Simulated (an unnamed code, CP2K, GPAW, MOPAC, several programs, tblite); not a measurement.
# AlTlS2: cheap methods against density-functional theory

AlTlS2 is computed with 9 methods, up to r2SCAN.

Method: no spin polarisation, static lattice; gaps from single points on the cell relaxed beforehand with r²SCAN, in MOPAC, tblite, CP2K, the unnamed code (versions at each run).

### 1 The starting structure

Symmetry: I4_1/amd, No. 141, tetragonal system. Conventional cell: a = 5.927 Å, b = 5.927 Å, c = 10.659 Å, α = 90.00°, β = 90.00°, γ = 90.00°. Tl (site symmetry -4m2) has 6 S at 3.00 to 3.13 Å in its first shell of neighbours. Around S (site symmetry 2mm) lie 3 Al at 2.19 to 3.00 Å and 3 Tl at 3.00 to 3.13 Å. Around Al (site symmetry -4m2) lie 2 S at 2.19 Å.

Structure file:

```xyz
8
Lattice="-2.9637 2.9637 5.3293 2.9637 -2.9637 5.3293 2.9637 2.9637 -5.3293" Properties=species:S:1:pos:R:3 pbc="T T T"
Tl    0.0000    2.9637    2.6646
S     0.0000    2.9637   -0.4703
Tl    0.0000    0.0000    0.0000
S     0.0000    0.0000    7.5236
Al    2.9637    0.0000    2.6646
S     2.9637    0.0000    0.4703
Al    0.0000    0.0000    5.3293
S     0.0000    0.0000    3.1350
```

The structure type (I-III-VI2 or I-V-VI2 ordering on rocksalt lattice) is imposed and need not be the compound's stable one.

**Question.** The methods are PM6, PM7, GFN1-xTB (tblite), GFN2-xTB (tblite), PBE/DZVP, PBE/SZV, coarse PBE, PBE, r2SCAN. What gap does r2SCAN give on this cell, and which other methods (full PBE left aside) come nearest to r2SCAN and farthest in gap, volume and bulk modulus?

| quantity | value |
| --- | --- |
| r2SCAN | gap 1.19 eV, 23.40 Å³/atom, B₀ 58 GPa |
| gap: nearest and farthest of the other methods | GFN2-xTB (tblite) (-0.04 eV), PM7 (+5.30 eV) |
| volume: nearest and farthest of the other methods | PM7, GFN1-xTB (tblite), GFN2-xTB (tblite) (about 0.9 % off); PBE/DZVP (+2.6 %) |
| bulk modulus: nearest and farthest of the other methods | GFN2-xTB (tblite) (+3 %), PM7 (+134 %) |

In words: For the gap, of the 7 methods compared (full PBE left aside), GFN2-xTB (tblite) comes nearest to r2SCAN and PM7 is farthest. For the volume (full PBE left aside), PM7, GFN1-xTB (tblite), GFN2-xTB (tblite) tie for nearest to r2SCAN; PBE/DZVP is farthest. Among the 5 methods compared for the bulk modulus (full PBE left aside), GFN2-xTB (tblite) is nearest to r2SCAN and PM7 farthest. A minimal basis or a coarse cutoff and mesh shifts results by its own error, so closeness to r2SCAN can be chance. Cluster runs see only the k-points that fold onto the zone centre, so their gaps can miss the band edges. No volume is given for PM6, coarse PBE, which can hide a larger miss. CPU times on this cell: r2SCAN, 57 s. r2SCAN is a yardstick, not the truth: it usually gives gaps below the measured ones. Spin-orbit coupling is left out throughout.

Hardware for the timed runs behind this: 1 to 2 threads of Arm Neoverse N1. The hosts were shared, and the unnamed code was a development build.
